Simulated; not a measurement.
# Ge2Rh: a trial structure relaxed, part 3 of 3

Where does Ge2Rh go from the start given, AlB2 type (P6/mmm, No. 191)?

DFT PBE, scalar-relativistic, plane waves, PAW. Earlier steps stand in the parts before.

## 5. Full relaxation

Contents of input.yaml:

```yaml
crystal:
  lattice:
    - [4.4994105111, 0.0, 0.0]
    - [-2.2497052555, 3.8966038046, 0.0]
    - [0.0, 0.0, 2.8211211223]
  atoms:
    - { symbol: Ge, position: [0.3333333333, 0.6666666667, 0.5] }
    - { symbol: Ge, position: [0.6666666667, 0.3333333333, 0.5] }
    - { symbol: Rh, position: [0.0, 0.0, 0.0] }
basis:
  ecutwfc: 420
kpoints:
  mp_grid: { grid: [12, 12, 16] }
hamiltonian:
  xc: pbe
scf:
  occupations: { method: gaussian, width: 0.1 }
output:
  forces: true
  stress: true
  eigenvalues: true
relax:
  adjacent_minimum: "off"
  f_tol: 0.01
  max_steps: 80
  cell: { stress_tol: 0.05 }
```

On the command line:

```sh
$ dft run input.yaml --threads 1 --pin off --max-ram 2560MiB --backend cpu --events-out ev --progress --plain --runs-dir out
```

Log:

```text
Warning: RAYON_NUM_THREADS=1 ignored (pool sized by the plan → 1); use --threads N
Engine: dft, aarch64-unknown-linux-gnu
Pseudopotentials: kind: paw
Pseudopotential: Ge, paw, valence charge 14, recommended cutoff 420 eV (normal), Ge.paw
Pseudopotential: Rh, paw, valence charge 17, recommended cutoff 420 eV (normal), Rh.paw
Functional definition: PBE
  parameter kappa = 0.804
  parameter beta = 0.06672455060314922
  exchange = pbe_x(kappa = kappa, mu = beta*pi^2/3)
  correlation = pbe_c(beta = beta)
Crystal: 3 atoms, lattice volume = 49.461 Å³
Basis set: ecut = 420 eV, 951 PW (Γ), exchange–correlation on 64×64×40 points (8 copies of the dense FFT grid, shifted against one another)
Bands: 27, of which v1, the nominal top of the filled ones, is band 23 counted from 1 (22 counted from 0)
Symmetry: 24 space group operations
Space group: P6/mmm (ITA 191), of the structure as read, at distance tolerance 3.7e-5 Å
k-points: 171 of 2304
Non-local potential: Ge, projectors of the file, l = 0: 2, l = 1: 2, l = 2: 3, l = 3: 1
Non-local potential: Rh, projectors of the file, l = 0: 3, l = 1: 2, l = 2: 2, l = 3: 1
PAW form: soft (Blöchl's): semilocal exchange-correlation on the pseudo side does not see the compensation charge
PAW one-centre angular grid: Ge, 590 points (default); XC on 64 Gauss nodes
PAW one-centre angular grid: Rh, 590 points (default); XC on 64 Gauss nodes
Initial density: superposition of atomic densities (neutral atoms: chi_scale 0, normalization atom), corrected by the library's trained network
Initial wavefunctions: pseudopotential atomic-orbital guess
Functional: x = pbe(κ = 0.804, μ = 0.2195149727645171), c = pbe(β = 0.06672455060314922)
SCF iter   1: F=—  HF=-14992.118972 eV  |F-HF|=—  |Δ(HF+E_count)|=         —  Δρ=4.13e-3  dr2=6.60e-3  ethr=1.77e-3  ⟨swp⟩=5.1  Hψ=16461  notcnv=0
preconditioner: auto → none  [metal: Δε(μ)=0.024 eV  Ē_g=18.458 eV  σ=0.100 eV  W_gap=0.13  n_scr=8 (ndim 8)  ℏωp=32.1 eV  f_vac=0.000  D(μ)=2.62/eV (n_scr^D=26)  sad-step TF]
SCF iter   2: F=—  HF=-14992.119054 eV  |F-HF|=—  |Δ(HF+E_count)|=   8.18e-5  Δρ=2.52e-3  dr2=3.05e-3  ethr=1.47e-5  ⟨swp⟩=2.0  Hψ=7161  notcnv=0
SCF iter   3: F=—  HF=-14992.118436 eV  |F-HF|=—  |Δ(HF+E_count)|=   6.18e-4  Δρ=4.88e-4  dr2=1.12e-4  ethr=6.79e-6  ⟨swp⟩=2.2  Hψ=6427  notcnv=0
SCF iter   4: F=—  HF=-14992.118373 eV  |F-HF|=—  |Δ(HF+E_count)|=   6.35e-5  Δρ=1.22e-4  dr2=7.28e-6  ethr=2.48e-7  ⟨swp⟩=2.0  Hψ=7504  notcnv=0
SCF iter   5: F=—  HF=-14992.118404 eV  |F-HF|=—  |Δ(HF+E_count)|=   3.14e-5  Δρ=3.92e-5  dr2=3.32e-7  ethr=1.62e-8  ⟨swp⟩=2.0  Hψ=6751  notcnv=0
SCF iter   6: F=-14992.118404 eV  HF=-14992.118404 eV  |F-HF|=1.76e-9  |Δ(HF+E_count)|=   9.25e-8  Δρ=7.30e-6  dr2=1.76e-8  ethr=2.22e-10  ⟨swp⟩=4.9  Hψ=16083  notcnv=0
SCF 1 converged in 6 iterations: F = -14992.118404 eV  dr2 = 1.76e-8
relax step   1: F+E_penalty+E_count = -14992.11840426 eV  Δ(F+E_penalty+E_count) = +0.000e0 eV  max|allowed force component| = 3.762e-16 eV/Å  Δτ_max = 0.0000 Å  P = -0.812 GPa  Ω = 49.461 Å³  (6 SCF iters, dr2 threshold 1.00e-7 eV, accepted)
Crystal: 3 atoms, lattice volume = 48.698 Å³
Basis set: ecut = 420 eV, 939 PW (Γ), exchange–correlation on 64×64×40 points (8 copies of the dense FFT grid, shifted against one another)
Initial density: handed on by an earlier stage of this run
Initial wavefunctions: those handed on with the density
iter 1 solved again at ethr=9.57e-6 eV; its pass at ethr=3.10e-3 eV (dr2=4.31e-3 eV) is discarded
SCF iter   1: F=—  HF=-14992.125864 eV  |F-HF|=—  |Δ(HF+E_count)|=         —  Δρ=2.84e-3  dr2=4.10e-3  ethr=9.57e-6  ⟨swp⟩=1.6  Hψ=23153  notcnv=0
preconditioner: auto → none  [metal: Δε(μ)=0.017 eV  Ē_g=18.543 eV  σ=0.100 eV  W_gap=0.09  n_scr=8 (ndim 8)  ℏωp=32.4 eV  f_vac=0.000  D(μ)=2.47/eV (n_scr^D=26)]
SCF iter   2: F=—  HF=-14992.125348 eV  |F-HF|=—  |Δ(HF+E_count)|=   5.16e-4  Δρ=1.11e-3  dr2=4.56e-4  ethr=9.11e-6  ⟨swp⟩=1.0  Hψ=4625  notcnv=0
SCF iter   3: F=—  HF=-14992.125296 eV  |F-HF|=—  |Δ(HF+E_count)|=   5.24e-5  Δρ=1.78e-4  dr2=1.04e-5  ethr=1.01e-6  ⟨swp⟩=1.3  Hψ=4687  notcnv=0
SCF iter   4: F=—  HF=-14992.125315 eV  |F-HF|=—  |Δ(HF+E_count)|=   1.98e-5  Δρ=3.05e-5  dr2=2.08e-7  ethr=2.30e-8  ⟨swp⟩=2.0  Hψ=7409  notcnv=0
iter 5 did not close the SCF: its close was put off for the readings that it lacked (scf_convergence_deferred on its scf_iter line)
SCF iter   5: F=-14992.125315 eV  HF=-14992.125315 eV  |F-HF|=4.51e-10  |Δ(HF+E_count)|=   8.78e-8  Δρ=8.60e-6  dr2=1.04e-8  ethr=4.61e-10  ⟨swp⟩=2.0  Hψ=8373  notcnv=0
SCF iter   6: F=-14992.125315 eV  HF=-14992.125315 eV  |F-HF|=7.53e-10  |Δ(HF+E_count)|=   4.47e-9  Δρ=2.89e-6  dr2=1.42e-9  ethr=2.31e-11  ⟨swp⟩=2.0  Hψ=15304  notcnv=0
SCF 2 converged in 6 iterations: F = -14992.125315 eV  dr2 = 1.42e-9
relax step   2: F+E_penalty+E_count = -14992.12531525 eV  Δ(F+E_penalty+E_count) = -6.911e-3 eV  max|allowed force component| = 1.480e-16 eV/Å  Δτ_max = 0.0000 Å  P = +0.708 GPa  Ω = 48.698 Å³  energy of the carried Pulay correction = +2.513e-4 eV  (6 SCF iters, dr2 threshold 3.00e-7 eV, accepted)
Crystal: 3 atoms, lattice volume = 49.017 Å³
iter 1 solved again at ethr=1.63e-6 eV; its pass at ethr=3.10e-3 eV (dr2=7.32e-4 eV) is discarded
SCF iter   1: F=—  HF=-14992.126094 eV  |F-HF|=—  |Δ(HF+E_count)|=         —  Δρ=9.23e-4  dr2=7.92e-4  ethr=1.63e-6  ⟨swp⟩=2.0  Hψ=21566  notcnv=0
preconditioner: auto → none  [metal: Δε(μ)=0.006 eV  Ē_g=18.510 eV  σ=0.100 eV  W_gap=0.04  n_scr=8 (ndim 8)  ℏωp=32.3 eV  f_vac=0.000  D(μ)=2.49/eV (n_scr^D=26)]
SCF iter   2: F=—  HF=-14992.126009 eV  |F-HF|=—  |Δ(HF+E_count)|=   8.51e-5  Δρ=3.11e-4  dr2=9.60e-5  ethr=1.63e-6  ⟨swp⟩=1.0  Hψ=4630  notcnv=0
SCF iter   3: F=—  HF=-14992.126020 eV  |F-HF|=—  |Δ(HF+E_count)|=   1.13e-5  Δρ=6.85e-5  dr2=3.07e-6  ethr=2.13e-7  ⟨swp⟩=1.2  Hψ=4667  notcnv=0
iter 4 did not close the SCF: its close was put off for the readings that it lacked (scf_convergence_deferred on its scf_iter line)
SCF iter   4: F=-14992.126020 eV  HF=-14992.126020 eV  |F-HF|=1.55e-8  |Δ(HF+E_count)|=   1.70e-7  Δρ=1.16e-5  dr2=1.57e-8  ethr=6.82e-9  ⟨swp⟩=2.0  Hψ=5285  notcnv=0
iter 5 did not close the SCF: its close was put off for the readings that it lacked (scf_convergence_deferred on its scf_iter line)
SCF iter   5: F=-14992.126020 eV  HF=-14992.126020 eV  |F-HF|=2.48e-9  |Δ(HF+E_count)|=   1.90e-8  Δρ=3.31e-6  dr2=2.48e-9  ethr=3.50e-11  ⟨swp⟩=2.0  Hψ=8467  notcnv=0
SCF iter   6: F=-14992.126020 eV  HF=-14992.126020 eV  |F-HF|=1.09e-11  |Δ(HF+E_count)|=  5.88e-10  Δρ=7.39e-7  dr2=1.34e-10  ethr=5.51e-12  ⟨swp⟩=1.2  Hψ=12860  notcnv=0
SCF 3 converged in 6 iterations: F = -14992.126020 eV  dr2 = 1.34e-10
relax step   3: F+E_penalty+E_count = -14992.12602023 eV  Δ(F+E_penalty+E_count) = -7.050e-4 eV  max|allowed force component| = 2.591e-16 eV/Å  Δτ_max = 0.0000 Å  P = -0.041 GPa  Ω = 49.017 Å³  energy of the carried Pulay correction = +1.524e-4 eV  (6 SCF iters, dr2 threshold 3.00e-7 eV, accepted)
Crystal: 3 atoms, lattice volume = 48.998 Å³
iter 1 solved again at ethr=4.87e-9 eV; its pass at ethr=3.10e-3 eV (dr2=2.19e-6 eV) is discarded
SCF iter   1: F=—  HF=-14992.126005 eV  |F-HF|=—  |Δ(HF+E_count)|=         —  Δρ=5.29e-5  dr2=2.09e-6  ethr=4.87e-9  ⟨swp⟩=2.0  Hψ=21312  notcnv=0
preconditioner: auto → none  [metal: Δε(μ)=0.006 eV  Ē_g=18.513 eV  σ=0.100 eV  W_gap=0.03  n_scr=8 (ndim 8)  ℏωp=32.3 eV  f_vac=0.000  D(μ)=2.50/eV (n_scr^D=26)]
SCF iter   2: F=—  HF=-14992.126029 eV  |F-HF|=—  |Δ(HF+E_count)|=   2.41e-5  Δρ=1.85e-5  dr2=2.28e-7  ethr=4.65e-9  ⟨swp⟩=1.1  Hψ=4636  notcnv=0
SCF iter   3: F=—  HF=-14992.126029 eV  |F-HF|=—  |Δ(HF+E_count)|=   2.71e-8  Δρ=3.69e-6  dr2=8.23e-9  ethr=5.06e-10  ⟨swp⟩=1.2  Hψ=4665  notcnv=0
iter 4 did not close the SCF: its close was put off for the readings that it lacked (scf_convergence_deferred on its scf_iter line)
SCF iter   4: F=-14992.126029 eV  HF=-14992.126029 eV  |F-HF|=2.36e-11  |Δ(HF+E_count)|=  4.40e-10  Δρ=5.32e-7  dr2=5.03e-11  ethr=1.83e-11  ⟨swp⟩=1.9  Hψ=5112  notcnv=0
iter 5 did not close the SCF: its close was put off for the readings that it lacked (scf_convergence_deferred on its scf_iter line)
SCF iter   5: F=-14992.126029 eV  HF=-14992.126029 eV  |F-HF|=3.64e-12  |Δ(HF+E_count)|=  2.55e-11  Δρ=1.54e-7  dr2=4.37e-12  ethr=1.00e-12  ⟨swp⟩=1.3  Hψ=4821  notcnv=0
SCF iter   6: F=-14992.126029 eV  HF=-14992.126029 eV  |F-HF|=1.82e-12  |Δ(HF+E_count)|=  5.46e-12  Δρ=4.11e-8  dr2=3.38e-13  ethr=1.00e-12  ⟨swp⟩=1.8  Hψ=11355  notcnv=0
SCF 4 converged in 6 iterations: F = -14992.126029 eV  dr2 = 3.38e-13
relax step   4: F+E_penalty+E_count = -14992.12602903 eV  Δ(F+E_penalty+E_count) = -8.795e-6 eV  max|allowed force component| = 1.804e-16 eV/Å  Δτ_max = 0.0000 Å  P = -0.000 GPa  Ω = 48.998 Å³  energy of the carried Pulay correction = +1.583e-4 eV  (6 SCF iters, dr2 threshold 7.67e-9 eV, accepted)
Initial wavefunctions: pseudopotential atomic-orbital guess (no wavefunctions were taken with the density)
iter 1 solved again at ethr=2.58e-8 eV; its pass at ethr=3.10e-3 eV (dr2=1.16e-5 eV) is discarded
SCF iter   1: F=—  HF=-14992.125466 eV  |F-HF|=—  |Δ(HF+E_count)|=         —  Δρ=4.93e-4  dr2=2.51e-6  ethr=2.58e-8  ⟨swp⟩=3.0  Hψ=28150  notcnv=0
preconditioner: auto → none  [metal: Δε(μ)=0.005 eV  Ē_g=18.513 eV  σ=0.100 eV  W_gap=0.03  n_scr=8 (ndim 8)  ℏωp=32.3 eV  f_vac=0.000  D(μ)=2.49/eV (n_scr^D=26)]
SCF iter   2: F=—  HF=-14992.125768 eV  |F-HF|=—  |Δ(HF+E_count)|=   3.02e-4  Δρ=2.46e-4  dr2=6.25e-7  ethr=5.58e-9  ⟨swp⟩=1.0  Hψ=4617  notcnv=0
SCF iter   3: F=—  HF=-14992.125860 eV  |F-HF|=—  |Δ(HF+E_count)|=   9.20e-5  Δρ=1.03e-5  dr2=1.84e-8  ethr=1.39e-9  ⟨swp⟩=1.0  Hψ=4617  notcnv=0
SCF iter   4: F=—  HF=-14992.125860 eV  |F-HF|=—  |Δ(HF+E_count)|=   5.88e-8  Δρ=8.72e-7  dr2=1.97e-10  ethr=4.10e-11  ⟨swp⟩=2.0  Hψ=7802  notcnv=0
iter 5 did not close the SCF: its close was put off for the readings that it lacked (scf_convergence_deferred on its scf_iter line)
SCF iter   5: F=-14992.125860 eV  HF=-14992.125860 eV  |F-HF|=2.18e-11  |Δ(HF+E_count)|=  1.78e-10  Δρ=3.40e-7  dr2=1.83e-11  ethr=1.00e-12  ⟨swp⟩=2.0  Hψ=6737  notcnv=0
SCF iter   6: F=-14992.125860 eV  HF=-14992.125860 eV  |F-HF|=1.82e-12  |Δ(HF+E_count)|=  2.73e-11  Δρ=4.90e-8  dr2=5.03e-13  ethr=1.00e-12  ⟨swp⟩=4.0  Hψ=18946  notcnv=0
SCF 5 converged in 6 iterations: F = -14992.125860 eV  dr2 = 5.03e-13
relax step   5: F+E_penalty+E_count = -14992.12586043 eV  Δ(F+E_penalty+E_count) = +1.686e-4 eV  max|allowed force component| = 1.804e-16 eV/Å  Δτ_max = 0.0000 Å  P = +0.001 GPa  Ω = 48.998 Å³  stress off target by 1.07e-3 GPa  SCF on the basis re-selected at this cell (its energy is not comparable with the rows above)  (6 SCF iters)
basis re-selected at this cell: Δ(F+E_penalty+E_count) = +1.686e-4 eV, ΔP = +0.001 GPa vs the last step (what re-selecting the basis moved, of the pressure what is left beyond the Pulay correction that the steps carried, after the strain that the cell walked since its last selection, with what the two solves' SCF thresholds leave and, on support functions, any second-order correction that the steps lacked; it is no measure of the basis error at this ecutwfc). This SCF's stress stands 1.07e-3 GPa from its target on what of the cell is left free (relax.cell.stress_tol is 5.00e-2 GPa) and its largest allowed force component is 1.80e-16 eV/Å (relax.f_tol is 1.00e-2 eV/Å): within both
SCF converged after 6 iterations
Free energy (F): -14992.125860 eV
Harris-Foulkes:  -14992.125860 eV  (|F-HF|=1.82e-12)
Internal energy: -14992.113386 eV  (E = F + TS)
E sigma→0 (E₀):  -14992.119623 eV
Entropy (-TS):   -0.012474 eV (-4.158 meV/atom)
Fermi energy:    15.040459 eV
--- Per-component energies (eV) ---
  E_band       = -322.308393
  E_kinetic    = 797.620668
  E_local      = -5853.916861  (includes V_loc(G=0)·N_el)
  E_nonlocal   = 1191.486117
  E_hartree    = 2420.930375
  E_xc         = -373.228128
  E_vxc        = -407.858881  (∫ρ·V_xc dr)
  E_paw        = -7624.102917  (= ΣΔE_a)
  E_vpaw       = -891.501561  (= ΣTr[D̂ρ^β])
  E_aug_tail   = 0.001387  (compensation charges beyond the density's cutoff)
  E_ewald      = -5550.904028
  E_smearing   = -0.012474  (= −TS)
  E_closure    = -0.000000  (closes the sum)
  Σ components = -14992.125860   (vs F -14992.125860, Δ=0.00e0)
--- Forces (eV/Å), atoms counted from 1 ---
  atom   1  Ge    -0.00000000     0.00000000    -0.00000000
  atom   2  Ge     0.00000000    -0.00000000     0.00000000
  atom   3  Rh     0.00000000    -0.00000000     0.00000000
  max |Σ_I F_I| component: 1.85e-17 eV/Å
--- Stress (GPa, compression-positive) ---
        0.001066      -0.000000      -0.000000
       -0.000000       0.001066       0.000000
       -0.000000       0.000000       0.000613
  P = ⅓ Tr σ = 0.0009 GPa (0.009 kbar)
--- Band table (eV; the first three rows and the last of 171) ---
  k-point 0: bands = ["-62.9249", "-30.8629", "-30.8629", "-30.7022", "-10.0476", "-9.9363", "-9.9343", "-9.9343", "-9.8832", "-9.8832", "-9.8530", "-9.8530", "-9.8218", "-9.8218", "1.8216", "9.2133", "9.9702", "9.9702", "11.3117", "14.3816", "14.3816", "14.7027", "14.7027", "15.9868", "15.9868", "18.5794", "20.3455"]
  k-point 1: bands = ["-62.9239", "-30.8618", "-30.8618", "-30.7136", "-10.0415", "-9.9340", "-9.9340", "-9.9294", "-9.8860", "-9.8860", "-9.8528", "-9.8528", "-9.8238", "-9.8238", "1.8969", "9.2851", "10.0357", "10.0357", "11.4103", "13.8979", "13.8979", "15.2273", "15.2273", "15.9702", "15.9702", "18.4610", "19.6370"]
  k-point 2: bands = ["-62.9211", "-30.8586", "-30.8586", "-30.7459", "-10.0239", "-9.9333", "-9.9333", "-9.9097", "-9.8940", "-9.8940", "-9.8524", "-9.8524", "-9.8295", "-9.8295", "2.1221", "9.5009", "10.2305", "10.2305", "11.6797", "13.3274", "13.3274", "15.9156", "15.9156", "15.9275", "15.9275", "17.4653", "19.0935"]
  k-point 170: bands = ["-62.8986", "-30.9961", "-30.8336", "-30.8336", "-10.0026", "-9.9705", "-9.9266", "-9.9266", "-9.9174", "-9.9174", "-9.8650", "-9.7772", "-9.7772", "-9.7636", "7.2416", "7.2416", "10.6189", "10.6189", "11.7702", "13.3440", "13.3440", "13.6307", "14.1378", "14.1378", "18.6411", "20.1560", "20.1560"]
--- Relaxed structure (4 steps of the walk, 4 accepted, 1 SCFs on fresh bases) ---
  F+E_penalty+E_count = -14992.12586043 eV   max|allowed force component| = 1.804e-16 eV/Å   (the final SCF, on the basis selected at the relaxed cell)
  cell:  # Å, volume = 48.9984 Å³
    - [4.5202294146597035, -2.9001050284403722e-11, 3.147605583275381e-34]
    - [-2.2601147073047363, 3.9146335040434677, -8.388568782036435e-34]
    - [1.9735422170694486e-34, -4.933855542673621e-34, 2.769049056075737]
  atoms:
    - { symbol: Ge, position: [0.33333333333333337, 0.6666666666666667, 0.5000000000000001] }
    - { symbol: Ge, position: [0.6666666666666667, 0.33333333333333337, 0.5000000000000001] }
    - { symbol: Rh, position: [-1.336152726420903e-35, -2.1967048924884558e-35, -1.0295115178936058e-84] }
```

Run time: 61 s. Hardware: 1 thread of Arm Neoverse V1, shared host; peak memory 0.46 GiB.

Step by step:

```
step  E - E(step 1) (eV/cell)  largest force component (eV/Å)  pressure (GPa)  volume (Å³)
   1                   0.0000                          0.0000           -0.81        49.46
   2                  -0.0069                          0.0000            0.71        48.70
   3                  -0.0076                          0.0000           -0.04        49.02
   4                  -0.0076                          0.0000            0.00        49.00
   5                  -0.0075                          0.0000            0.00        49.00
```

Step 1 is the start. Step 5 repeats the geometry before it on a plane-wave basis chosen anew for that cell, so its energy need not be comparable with the rows above.

|  | before | after | change |
| --- | --- | --- | --- |
| a (Å) | 4.499 | 4.520 | +0.5 % |
| b (Å) | 4.499 | 4.520 | +0.5 % |
| c (Å) | 2.821 | 2.769 | -1.8 % |
| volume (Å³/atom) | 16.49 | 16.33 | -0.9 % |
| shortest distance (Å) | 2.598 | 2.610 | +0.5 % |
| space group (0.01 Å) | P6/mmm | P6/mmm | same |

Forces and stress were held to the start's 24 operations: a distortion of lower symmetry was not tested.

## 6. Results

The summary covers parts 1 to 3. Changes of volume or cell count from the first structure of part 1.

Formation energies count from the elements, computed with the same settings in runs not shown here.

| quantity | value |
| --- | --- |
| cell | a = 4.520 Å, b = 4.520 Å, c = 2.769 Å, α = 90.00°, β = 90.00°, γ = 120.00° |
| space group | P6/mmm (No. 191) |
| volume | 16.33 Å³/atom |
| gap on the mesh | none (metal) |
| formation energy from the elements | +0.244 eV/atom |

**Reading.** The space group stayed P6/mmm, and from the first guess the volume went from 15.10 to 16.33 Å³/atom. The formation energy of +0.24 eV/atom is positive, so the elements lie lower than this structure; another structure of the compound can lie lower.
